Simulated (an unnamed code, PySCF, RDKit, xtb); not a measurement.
# CHGaSi2: from the formula to a structure, part 2 of 2

Only the formula CHGaSi2 is given. Aim: find the structure of lowest free energy at 298.15 K, then its properties.

xtb, the unnamed code and PySCF; isolated molecules. Earlier steps stand in the parts before.

**11. c879 at CCSD(T)/def2-TZVP**

Input file input.yaml:

```yaml
crystal:
  periodic: [false, false, false]
  atoms:
    - {symbol: C, position_ang: [-0.257825, -0.240545, 0.522624]}
    - {symbol: Ga, position_ang: [0.482345, -1.857549, -1.119096]}
    - {symbol: Si, position_ang: [1.108520, 0.544128, -0.433731]}
    - {symbol: Si, position_ang: [-0.195707, 1.370796, 1.346148]}
    - {symbol: H, position_ang: [-0.902174, -1.114280, 0.696477]}
basis:
  gaussian: {orbitals: def2-TZVP}
correlation: {method: ccsd_t, frozen_orbitals: {H: 0, Ga: 9, C: 1, Si: 5}}
```

Command:

```sh
$ dft run input.yaml --threads 2 --pin off --max-ram 4350MiB --events-out events.jsonl --progress --plain --runs-dir runs
```

The log of the run (excerpt; [...] marks lines left out):

```text
Warning: RAYON_NUM_THREADS=2 ignored (pool sized by the plan → 2); use --threads N
Functional definition: HF
  name "HF"
[...]
1012 factors; integrals over basis functions are off by at most 8.0e-4 eV
[...]
mean field -69103.39000990 eV, -2539.5027429038 hartree, gradient 4.3e-6 eV, S^2 0.000000; 2 other end points of the search recorded, 0 dependent functions left out
20 core orbitals not correlated: weight in the atoms' cores, before any rotation towards them, 1.000 or more for the frozen orbitals, at most 0.000 for the correlated occupied ones
reference -69103.39000990 eV, -2539.5027429038 hartree; 13, 13 occupied and 126, 126 virtual orbitals, 1012 factors
second order -15.59324465 eV of doubles, -0.00000000 eV of singles
cycle   1  -15.20380788 eV  change    3.9e-1 eV  update   1.4e-1
[...]
cycle  11  -15.96267688 eV  change   -2.5e-6 eV  update   1.1e-5
perturbative correction -1.05573551 eV, -0.0387975645 hartree
Total energy: -69120.40842229 eV, -2540.1281580236 hartree
```

Run time: 13 s. Hardware: 2 threads of Intel Xeon 6975P-C (Granite Rapids), shared host; peak memory 1.1 GiB.

For c946a the log finds that unrestricted Hartree-Fock orbitals lie lower, a sign to watch the closed-shell reference there.

**12. Putting it together**

Energies in kcal/mol from c946a; G adds the thermal terms to the CCSD(T)/def2-TZVP energy.

```csv
label,SMILES,spin,B3LYP/6-31G*,HF/def2-TZVP,MP2/def2-TZVP,CCSD(T)/def2-TZVP,G,share at equilibrium,T1
c946a,[CH]1[Si]2[Ga][Si]12 ‡,singlet,0.0,0.0,0.0,0.0,0.0,99.5 %,0.019
c879,[Ga][Si]1[CH][Si]1 ‡,singlet,3.9,4.3,2.6,3.8,3.2,0.5 %,0.017
c480b,[CH]1[Si][Ga][Si]1,triplet,20.4,8.6,29.8,22.5,21.1,< 0.1 %,0.034
```

‡ marks the bonded skeleton alone, with all bonds drawn single: no Lewis structure was assigned that passes a check against the bond lengths.

Lowest found: c946a, `[CH]1[Si]2[Ga][Si]12` ‡, a singlet of point group C2v. Bond lengths: C1–Si3 1.790 Å, Ga2–Si3 2.734 Å, C1–Si4 1.790 Å, C1–H5 1.087 Å. Angles: C1–Si3–Ga2 109.5°, Si3–C1–Si4 87.3°, Si3–C1–H5 136.4°, Si4–C1–H5 136.4°. A long bond or contact: Si3–Si4 2.471 Å.

```xyz
5

C    -1.1731   -1.1866   -2.0153
Ga    0.6007    0.4679    0.8244
Si   -1.0854    0.4641   -1.3280
Si   -0.0303   -1.6895   -0.7323
H    -1.6894   -1.6682   -2.8420
```

‡ marks the bonded skeleton alone, with all bonds drawn single: no Lewis structure was assigned that passes a check against the bond lengths.

**13. Density, orbitals and dipole (PBE0/def2-TZVPD)**

Input file input.yaml:

```yaml
crystal:
  periodic: [false, false, false]
  atoms:
    - {symbol: C, position_ang: [-1.173086, -1.186558, -2.015289]}
    - {symbol: Ga, position_ang: [0.600650, 0.467912, 0.824409]}
    - {symbol: Si, position_ang: [-1.085402, 0.464149, -1.327992]}
    - {symbol: Si, position_ang: [-0.030338, -1.689471, -0.732282]}
    - {symbol: H, position_ang: [-1.689373, -1.668168, -2.842048]}
basis:
  gaussian:
    orbitals: def2-TZVPD
magnetization:
  spin_polarized: false
hamiltonian:
  xc: pbe0
output: {forces: true, orbitals: {seedname: orbitals}}
```

Command:

```sh
$ dft run input.yaml --threads 2 --pin off --max-ram 4350MiB --events-out events.jsonl --progress --plain --runs-dir runs
```

The log of the run (excerpt; [...] marks lines left out):

```text
Warning: RAYON_NUM_THREADS=2 ignored (pool sized by the plan → 2); use --threads N
Functional definition: PBE0
  name "PBE0"
[...]
1241 factors; their error is unknown
[...]
mean field -69170.53579090 eV, -2541.9703048424 hartree, gradient 4.2e-5 eV, S^2 0.000000; 0 other end points of the search recorded, 0 dependent functions left out
[...]
reference -69170.53582271 eV, -2541.9703060115 hartree; 33, 33 occupied and 153, 153 virtual orbitals, 1241 factors
Total energy: -69170.53582271 eV, -2541.9703060115 hartree
Atom 0 at    -1.173086    -1.186558    -2.015289 Å, force     0.110841     0.103412     0.177490 eV/Å
Atom 1 at     0.600650     0.467912     0.824409 Å, force    -0.101967    -0.095115    -0.163181 eV/Å
Atom 2 at    -1.085402     0.464149    -1.327992 Å, force     0.230613    -0.554306     0.101003 eV/Å
Atom 3 at    -0.030338    -1.689471    -0.732282 Å, force    -0.286802     0.501878    -0.191131 eV/Å
Atom 4 at    -1.689373    -1.668168    -2.842048 Å, force     0.047316     0.044132     0.075820 eV/Å
Dipole moment:     0.028988     0.027053     0.046447 e Å
```

It took 3.9 s on 2 threads of Intel Xeon 6975P-C (Granite Rapids), shared host; peak memory 0.55 GiB.

**14. Frequencies after a tight-binding relaxation (GFN2-xTB)**

Input file start.xyz:

```xyz
5
c946a
C     -1.173086    -1.186558    -2.015289
Ga     0.600650     0.467912     0.824409
Si    -1.085402     0.464149    -1.327992
Si    -0.030338    -1.689471    -0.732282
H     -1.689373    -1.668168    -2.842048
```

Command:

```sh
$ xtb start.xyz --gfn 2 --ohess tight
```

The log of the run (excerpt; [...] marks lines left out):

```text
* xtb version 6.7.1
[...]
          :  # basis functions                  35          :
[...]
          :  # electrons                        16          :
[...]
          :  Hamiltonian                  GFN2-xTB          :
[...]
          :  net charge                          0          :
          :  unpaired electrons                  0          :
[...]
   *** convergence criteria satisfied after 13 iterations ***
[...]
   *** GEOMETRY OPTIMIZATION CONVERGED AFTER 5 ITERATIONS ***
[...]
   *** convergence criteria satisfied after 3 iterations ***
[...]
         ::                     SUMMARY                     ::
         :::::::::::::::::::::::::::::::::::::::::::::::::::::
         :: total energy              -7.154051605243 Eh    ::
         :: gradient norm              0.000075125234 Eh/a0 ::
         :: HOMO-LUMO gap              1.084243199725 eV    ::
         ::.................................................::
         :: SCC energy                -7.215283983971 Eh    ::
         :: -> isotropic ES            0.005922793389 Eh    ::
         :: -> anisotropic ES          0.002866254874 Eh    ::
         :: -> anisotropic XC         -0.005774964526 Eh    ::
         :: -> dispersion             -0.004698147635 Eh    ::
         :: repulsion energy           0.061232378728 Eh    ::
         :: add. restraining           0.000000000000 Eh    ::
         :: total charge              -0.000000000028 e     ::
         :::::::::::::::::::::::::::::::::::::::::::::::::::::
[...]
         8        2.0000           -0.2381804              -6.4812 (HOMO)
         9                         -0.1983352              -5.3970 (LUMO)
[...]
     #   Z          covCN         q      C6AA      α(0)
     1   6 C        2.692    -0.295    36.162     9.842
     2  31 Ga       1.417    -0.093   251.311    37.363
     3  14 Si       2.331     0.196   191.327    29.950
     4  14 Si       2.331     0.196   191.327    29.950
     5   1 H        0.926    -0.004     3.121     2.762
[...]
          | TOTAL ENERGY               -7.154051605210 Eh   |
          | TOTAL ENTHALPY             -7.131943004797 Eh   |
          | TOTAL FREE ENERGY          -7.170248090478 Eh   |
          | GRADIENT NORM               0.000075212174 Eh/α |
[...]
```

**15. Electronic excitations (TD-PBE0/def2-SVPD)**

An in-house driver calls PySCF's response routines at TD-PBE0/def2-SVPD; it has no typed input.

The log of the run:

```text
coarse grid: 27896 points
cycle   1  E = -2541.4095188487  dE = -2.457e-01  |g| = 5.594e-01  |ddm| = 2.864e+00
cycle   2  E = -2540.9652954405  dE =  4.442e-01  |g| = 1.221e+00  |ddm| = 1.776e+00
cycle   3  E = -2541.4772519310  dE = -5.120e-01  |g| = 1.690e-01  |ddm| = 1.384e+00
cycle   4  E = -2541.4862808468  dE = -9.029e-03  |g| = 6.261e-02  |ddm| = 2.582e-01
cycle   5  E = -2541.4870449135  dE = -7.641e-04  |g| = 1.441e-02  |ddm| = 7.648e-02
cycle   6  E = -2541.4871479188  dE = -1.030e-04  |g| = 1.240e-03  |ddm| = 3.502e-02
cycle   7  E = -2541.4871486262  dE = -7.074e-07  |g| = 2.548e-04  |ddm| = 3.400e-03
final grid: 53728 points
cycle   8  E = -2541.4871254140  dE =  1.873e-08  |g| = 4.212e-04  |ddm| = 1.525e-03
cycle   9  E = -2541.4871251729  dE =  2.412e-07  |g| = 9.513e-04  |ddm| = 1.560e-03
cycle  10  E = -2541.4871254782  dE = -3.053e-07  |g| = 7.934e-05  |ddm| = 9.997e-04
cycle  11  E = -2541.4871254808  dE = -2.604e-09  |g| = 1.063e-05  |ddm| = 1.741e-04
cycle  12  E = -2541.4871254809  dE = -5.912e-11  |g| = 2.842e-06  |ddm| = 2.046e-05
converged SCF energy = -2541.4871254809

Static polarisability (au): isotropic 117.552, principal 78.242 130.325 144.090

Singlet excitations
state   eV       nm        f      main configurations
  1   1.7091    725.4   0.00661   H->L 1.00
  2   2.3964    517.4   0.00000   H->L+1 0.99
  3   2.7637    448.6   0.00539   H->L+2 0.96
  4   3.2482    381.7   0.00000   H-1->L 0.98
  5   3.7500    330.6   0.00126   H-2->L 0.97
  6   3.9693    312.4   0.01531   H-1->L+1 0.97
  7   4.0252    308.0   0.00014   H-1->L+2 0.49, H-3->L 0.49
  8   4.2248    293.5   0.00372   H->L+3 0.99

Triplet excitations (Tamm-Dancoff, eV): 1.3226 1.9014 1.9151
```

The roots found:

```csv
excited state,energy (eV),strength
1,1.709,0.0066
2,2.396,0.0000
3,2.764,0.0054
4,3.248,0.0000
5,3.750,0.0013
6,3.969,0.0153
7,4.025,0.0001
8,4.225,0.0037
```

**16. NMR shieldings (GIAO PBE0/pcSseg-1)**

An in-house driver calls PySCF's response routines at GIAO PBE0/pcSseg-1; it has no typed input.

The log of the run:

```text
coarse grid: 27896 points
cycle   1  E = -2541.5910014002  dE = -2.637e-01  |g| = 9.691e-01  |ddm| = 2.597e+00
cycle   2  E = -2541.0346451930  dE =  5.564e-01  |g| = 1.586e+00  |ddm| = 2.071e+00
cycle   3  E = -2541.6320055587  dE = -5.974e-01  |g| = 4.590e-01  |ddm| = 2.033e+00
cycle   4  E = -2541.7041442252  dE = -7.214e-02  |g| = 8.640e-02  |ddm| = 6.168e-01
cycle   5  E = -2541.7052818182  dE = -1.138e-03  |g| = 3.589e-02  |ddm| = 1.953e-01
cycle   6  E = -2541.7057160088  dE = -4.342e-04  |g| = 3.430e-03  |ddm| = 7.398e-02
cycle   7  E = -2541.7057187420  dE = -2.733e-06  |g| = 7.718e-04  |ddm| = 5.246e-03
final grid: 53728 points
cycle   8  E = -2541.7057219654  dE = -4.299e-08  |g| = 8.188e-04  |ddm| = 3.051e-03
cycle   9  E = -2541.7057217943  dE =  1.711e-07  |g| = 1.211e-03  |ddm| = 2.767e-03
cycle  10  E = -2541.7057221278  dE = -3.335e-07  |g| = 3.249e-04  |ddm| = 1.632e-03
cycle  11  E = -2541.7057221593  dE = -3.146e-08  |g| = 5.648e-05  |ddm| = 3.398e-04
cycle  12  E = -2541.7057221603  dE = -1.050e-09  |g| = 6.799e-06  |ddm| = 7.509e-05
cycle  13  E = -2541.7057221603  dE = -2.728e-12  |g| = 2.408e-06  |ddm| = 2.797e-05
converged SCF energy = -2541.7057221603

GIAO shielding tensors (ppm)
atom      isotropic    diamagn.    paramagn.     s11        s22        s33       span
  0 C      -92.192     263.920    -356.112   -245.381    -31.896      0.701    246.082
  1 Ga     939.926    2637.636   -1697.709    211.607    592.527   2015.644   1804.037
  2 Si      -9.619     880.262    -889.881   -557.677    -76.530    605.351   1163.029
  3 Si      -9.617     880.190    -889.807   -557.672    -76.532    605.355   1163.027
  4 H       16.486      29.507     -13.021      4.590     19.670     25.199     20.609
```

Isotropic shieldings (absolute, not shifts):

```csv
atoms,shielding (ppm)
C1,-92.2
Ga2,939.9
Si3,-9.6
Si4,-9.6
H5,16.49
```

**17. The cation at the same geometry (PBE0/def2-TZVPD)**

Input file input.yaml:

```yaml
crystal:
  periodic: [false, false, false]
  atoms:
    - symbol: C
      position_ang: [-1.173086, -1.186558, -2.015289]
    - symbol: Ga
      position_ang: [0.600650, 0.467912, 0.824409]
    - symbol: Si
      position_ang: [-1.085402, 0.464149, -1.327992]
    - symbol: Si
      position_ang: [-0.030338, -1.689471, -0.732282]
    - symbol: H
      position_ang: [-1.689373, -1.668168, -2.842048]
basis:
  gaussian: {orbitals: def2-TZVPD}
total_charge: 1
magnetization: {spin_polarized: true, initial_magnetization: 1}
hamiltonian: {xc: pbe0}
```

Command:

```sh
$ dft run input.yaml --threads 2 --pin off --max-ram 4350MiB --events-out events.jsonl --progress --plain --runs-dir runs
```

The log of the run:

```text
Warning: RAYON_NUM_THREADS=2 ignored (pool sized by the plan → 2); use --threads N
[... 2 set-up lines as earlier in the session ...]
  parameter a = 0.25
  parameter kappa = 0.804
  parameter beta = 0.06672455060314922
  exchange = (1 - a)*pbe_x(kappa = kappa, mu = beta*pi^2/3) + a*exact_x
  correlation = pbe_c(beta = beta)
1241 factors; their error is unknown
mean field evaluation 1: about -69137.5131 eV, gradient 6.9e1 eV
mean field evaluation 2: about -68923.2344 eV, gradient 1.4e2 eV
mean field evaluation 4: about -69160.9980 eV, gradient 1.9e1 eV
mean field evaluation 8: about -69163.0622 eV, gradient 2.6e-1 eV
mean field evaluation 16: about -69163.2401 eV, gradient 1.4e-3 eV
mean field -69163.24014210 eV, -2541.7021946941 hartree, gradient 3.0e-5 eV, S^2 0.762216; 0 other end points of the search recorded, 0 dependent functions left out
reference -69163.24017327 eV, -2541.7021958395 hartree; 33, 32 occupied and 153, 154 virtual orbitals, 1241 factors
Total energy: -69163.24017327 eV, -2541.7021958395 hartree
```

Wall time 6.6 s (2 threads of Intel Xeon 6975P-C (Granite Rapids), shared host); peak memory 0.72 GiB.

Difference from the parent: 7.30 eV.

**18. The anion at the same geometry (PBE0/def2-TZVPD)**

Input file input.yaml:

```yaml
crystal:
  periodic: [false, false, false]
  atoms:
    - {symbol: C, position_ang: [-1.173086, -1.186558, -2.015289]}
    - {symbol: Ga, position_ang: [0.600650, 0.467912, 0.824409]}
    - {symbol: Si, position_ang: [-1.085402, 0.464149, -1.327992]}
    - {symbol: Si, position_ang: [-0.030338, -1.689471, -0.732282]}
    - {symbol: H, position_ang: [-1.689373, -1.668168, -2.842048]}
basis:
  gaussian:
    orbitals: def2-TZVPD
total_charge: -1
magnetization:
  spin_polarized: true
  initial_magnetization: 1
hamiltonian:
  xc: {name: PBE0}
scf:
  lower_state_search: off
```

Command:

```sh
$ dft run input.yaml --threads 2 --pin off --max-ram 4350MiB --events-out events.jsonl --progress --plain --runs-dir runs
```

The log of the run (excerpt; [...] marks lines left out):

```text
Warning: RAYON_NUM_THREADS=2 ignored (pool sized by the plan → 2); use --threads N
[... 2 set-up lines as earlier in the session ...]
[...]
1241 factors; their error is unknown
[...]
mean field -69171.67326968 eV, -2542.0121064167 hartree, gradient 9.9e-6 eV, S^2 0.761026; 0 other end points of the search recorded, 0 dependent functions left out
reference -69171.67330136 eV, -2542.0121075808 hartree; 34, 33 occupied and 152, 153 virtual orbitals, 1241 factors
Total energy: -69171.67330136 eV, -2542.0121075808 hartree
Checks for a lower state left out: stability, starts, cluster_reference, orbital_swaps, neighbouring_geometries, increment
```

It took 3.9 s on 2 threads of Intel Xeon 6975P-C (Granite Rapids), shared host; peak memory 0.65 GiB.

Parent less the species with the added electron: 1.14 eV.

**19. The triplet at the same geometry (PBE0/def2-TZVPD)**

input.yaml: that of step 18 with these lines changed.

```diff
@@ -11,9 +11,6 @@
     orbitals: def2-TZVPD
-total_charge: -1
 magnetization:
   spin_polarized: true
-  initial_magnetization: 1
+  initial_magnetization: 2
 hamiltonian:
-  xc: {name: PBE0}
-scf:
-  lower_state_search: off
+  xc: pbe0
```

Command:

```sh
$ dft run input.yaml --threads 2 --pin off --max-ram 4350MiB --events-out events.jsonl --progress --plain --runs-dir runs
```

The log of the run (excerpt; [...] marks lines left out):

```text
Warning: RAYON_NUM_THREADS=2 ignored (pool sized by the plan → 2); use --threads N
[... 7 set-up lines as earlier in the session ...]
1241 factors; their error is unknown
mean field evaluation 1: about -69154.2950 eV, gradient 5.3e1 eV
mean field evaluation 2: about -69016.8623 eV, gradient 1.2e2 eV
mean field evaluation 4: about -69165.9572 eV, gradient 1.9e1 eV
mean field evaluation 8: about -69169.0739 eV, gradient 1.8e-1 eV
mean field evaluation 16: about -69169.2534 eV, gradient 4.0e-3 eV
mean field evaluation 32: about -69169.2302 eV, gradient 1.3e0 eV
mean field -69169.25341513 eV, -2541.9231784023 hartree, gradient 6.7e-6 eV, S^2 2.014356; 4 other end points of the search recorded, 0 dependent functions left out
reference -69169.25344619 eV, -2541.9231795435 hartree; 34, 32 occupied and 152, 154 virtual orbitals, 1241 factors
Total energy: -69169.25344619 eV, -2541.9231795435 hartree
```

Wall time 9 s (2 threads of Intel Xeon 6975P-C (Granite Rapids), shared host); peak memory 0.73 GiB.

It lies 1.28 eV above the singlet.

**20. Stability of the closed-shell solution (PBE0/def2-SVP)**

Input file calc.py:

```python
from pyscf import gto, dft

mol = gto.M(
    atom='''
C     -1.173086    -1.186558    -2.015289
Ga     0.600650     0.467912     0.824409
Si    -1.085402     0.464149    -1.327992
Si    -0.030338    -1.689471    -0.732282
H     -1.689373    -1.668168    -2.842048
''',
    verbose=3,
    basis='def2-svp',
    charge=0,
    max_memory=3100,
)

mf = dft.RKS(mol)
mf.xc = 'pbe0'
mf = mf.density_fit(auxbasis='def2-universal-jkfit')
mf.grids.level = 3
mf.max_cycle = 100
mf.kernel()
if not mf.converged:
    mf = mf.newton().run(mf.mo_coeff, mf.mo_occ)

energy = mf.e_tot
print(f'total energy: {energy:.8f} hartree')
mo_i, mo_e, stable_i, stable_e = mf.stability(internal=True, external=True, return_status=True)
print('stable: internal', stable_i, 'external', stable_e)
```

Command:

```sh
$ OMP_NUM_THREADS=2 python calc.py
```

The log of the run:

```text
converged SCF energy = -2541.48082569616
total energy: -2541.48082570 hartree
<class 'pyscf.df.df_jk.DFRKS'> wavefunction is stable in the internal stability analysis
<class 'pyscf.df.df_jk.DFRKS'> wavefunction is stable in the real -> complex stability analysis
<class 'pyscf.df.df_jk.DFRKS'> wavefunction is stable in the RHF/RKS -> UHF/UKS stability analysis
stable: internal True external True
```

**21. What came out**

What follows sums up all 2 parts.

| quantity | value |
| --- | --- |
| lowest structure found | [CH]1[Si]2[Ga][Si]12 ‡, singlet, C2v |
| next finalist | [Ga][Si]1[CH][Si]1 ‡, singlet, 3.2 kcal/mol higher in G |
| share at equilibrium, among the finalists | 99.5 % |
| funnel | 25 starts, 13 minima at GFN2-xTB, 14 screening runs, 1 rescued, 4 relaxed, 3 ranked |
| harmonic wavenumbers, lowest and highest (B3LYP/6-31G*) | 111 and 3202 cm⁻¹ |
| rotational constants, same geometry | 0.1966, 0.06149, 0.04684 cm⁻¹ |
| dipole moment (PBE0/def2-TZVPD) | 0.29 D |
| HOMO energy (PBE0/def2-TZVPD) | -5.59 eV |
| LUMO energy (PBE0/def2-TZVPD) | -2.65 eV |
| HOMO–LUMO gap (PBE0/def2-TZVPD) | 2.94 eV |
| lowest excitation (TD-PBE0/def2-SVPD) | 1.71 eV (f = 0.007) |
| strongest of the states computed, same level | 3.97 eV (f = 0.015) |
| lowest triplet excitation, same level, Tamm-Dancoff | 1.32 eV |
| vertical ionisation energy | 7.30 eV |
| vertical electron affinity | 1.14 eV |
| vertical triplet less singlet | +1.28 eV |

In words: `[CH]1[Si]2[Ga][Si]12` ‡ comes out lowest. The margin, 3.2 kcal/mol, is modest. B3LYP/6-31G*, HF/def2-TZVP and MP2/def2-TZVP already put its bonding pattern lowest among the structures in one piece. One minimum inside the window was never screened. Lowest found is not proven lowest: the search is finite, and each finalist counts with one conformer.

‡ marks the bonded skeleton alone, with all bonds drawn single: no Lewis structure was assigned that passes a check against the bond lengths.
